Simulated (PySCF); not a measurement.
# C2H8OSi (SMILES CO[SiH2]C) at M06-2X/ANO-RCC-VDZ (sfX2C)

What is the vertical ionisation energy of C2H8OSi at M06-2X/ANO-RCC-VDZ (sfX2C)? The job is set up through a Python script.

Program for the calculation: PySCF 2.14.0.

**1. The structure to begin with**

C2H8OSi has 12 atoms, charge 0, and is taken as a singlet. As SMILES, `CO[SiH2]C`. The shape is that of a PBE0-D4/def2-TZVP optimisation. This is one conformer, not always the lowest.

Bond lengths: C1–O2 1.406 Å, O2–Si3 1.646 Å, Si3–C4 1.864 Å, C1–H5 1.092 Å, C1–H6 1.097 Å, C1–H7 1.096 Å, Si3–H8 1.493 Å, Si3–H9 1.483 Å, C4–H10 1.093 Å, C4–H11 1.094 Å, C4–H12 1.093 Å. Some angles: C1–O2–Si3 122.9°, O2–Si3–C4 112.5°, O2–C1–H5 108.4°, O2–C1–H6 111.7°, O2–C1–H7 111.6°, O2–Si3–H8 109.3°, O2–Si3–H9 105.4°, C4–Si3–H8 108.9°, C4–Si3–H9 110.9°, Si3–C4–H10 111.6°.

**2. A single-point energy at M06-2X/ANO-RCC-VDZ (sfX2C)**

Input file job.py:

```python
# CO[SiH2]C
from pyscf import gto, dft

mol = gto.M(
    atom='''
C        0.090900       1.599500      -1.010700
O        0.715300       0.340300      -1.046300
Si       0.813100      -0.647300       0.266900
C       -0.854200      -1.277000       0.813400
H        0.306500       2.118000      -1.946800
H        0.464400       2.214400      -0.182200
H       -0.997200       1.508100      -0.911500
H        1.443100       0.096400       1.398500
H        1.691700      -1.767900      -0.148800
H       -1.508800      -0.460000       1.127200
H       -0.737300      -1.953800       1.664700
H       -1.350500      -1.825700       0.009500
''',
    spin=0,
    charge=0,
    basis='ano-rcc-vdz',
    verbose=3,
    max_memory=1860,
)

mf = dft.RKS(mol, xc='m06-2x')
mf = mf.sfx2c1e()
mf.conv_tol = 1e-10
mf.grids.level = 4
mf.kernel()
if not mf.converged:
    mf = mf.newton().run(mf.mo_coeff, mf.mo_occ)

energy = mf.e_tot
print('Final energy', energy)
```

The run is started by

```sh
$ OMP_NUM_THREADS=1 python job.py
```

Log:

```text
converged SCF energy = -446.33498883938
Final energy -446.33498883937966
```

Run time: 34 s. Hardware: 1 thread of Intel Xeon Platinum 8259CL at 2.50GHz (Skylake/Cascade Lake), shared host; peak memory 0.33 GiB.

**3. The doublet cation, same level**

Input file job.py:

```python
from pyscf import gto, dft

system = gto.M(
    atom=[
    ('C', (0.090900, 1.599500, -1.010700)),
    ('O', (0.715300, 0.340300, -1.046300)),
    ('Si', (0.813100, -0.647300, 0.266900)),
    ('C', (-0.854200, -1.277000, 0.813400)),
    ('H', (0.306500, 2.118000, -1.946800)),
    ('H', (0.464400, 2.214400, -0.182200)),
    ('H', (-0.997200, 1.508100, -0.911500)),
    ('H', (1.443100, 0.096400, 1.398500)),
    ('H', (1.691700, -1.767900, -0.148800)),
    ('H', (-1.508800, -0.460000, 1.127200)),
    ('H', (-0.737300, -1.953800, 1.664700)),
    ('H', (-1.350500, -1.825700, 0.009500)),
],
    charge=1,
    verbose=4,
    spin=1,
    basis='ano-rcc-vdz',
    max_memory=1860,
)

mf = dft.UKS(system)
mf.xc = 'm06-2x'
mf = mf.x2c()
mf.conv_tol = 1e-10
mf.grids.level = 4
mf.kernel()
if not mf.converged:
    mf = mf.newton().run(mf.mo_coeff, mf.mo_occ)

e_tot = mf.e_tot
print('E(%s) = %.9f' % ('M06-2X', e_tot))
```

The run is started by

```sh
$ OMP_NUM_THREADS=1 python job.py
```

Log:

```text
PySCF version 2.14.0

[... 139 lines left out ...]
converged SCF energy = -445.956406568211  <S^2> = 0.75905396  2S+1 = 2.0090336
E(M06-2X) = -445.956406568
```

Wall time 73 s (1 thread of Intel Xeon Platinum 8259CL at 2.50GHz (Skylake/Cascade Lake), shared host); peak memory 0.4 GiB.

**4. Results**

Level: M06-2X/ANO-RCC-VDZ (sfX2C).

| quantity | value |
| --- | --- |
| singlet C2H8OSi: total energy | -446.33499 Eh |
| singlet C2H8OSi: dipole moment | 2.03 D |
| singlet C2H8OSi: HOMO energy | -9.30 eV |
| singlet C2H8OSi: LUMO energy | 0.55 eV |
| singlet C2H8OSi: HOMO–LUMO gap | 9.86 eV |
| doublet cation: total energy | -445.95641 Eh |
| doublet cation: HOMO energy (highest over α and β) | -15.98 eV |
| doublet cation: LUMO energy (lowest over α and β) | -11.43 eV |
| doublet cation: ⟨S²⟩ | 0.759 |
| vertical ionisation energy (to the doublet cation) | 10.302 eV |

What this shows: Removing an electron at fixed nuclei costs 10.30 eV (994 kJ/mol). −ε(HOMO) before ionisation, 9.30 eV, is 1.00 eV below this ionisation energy. Mulliken charges (singlet C2H8OSi) run from -0.71 on O2 to +1.10 on Si3; they depend strongly on the basis.
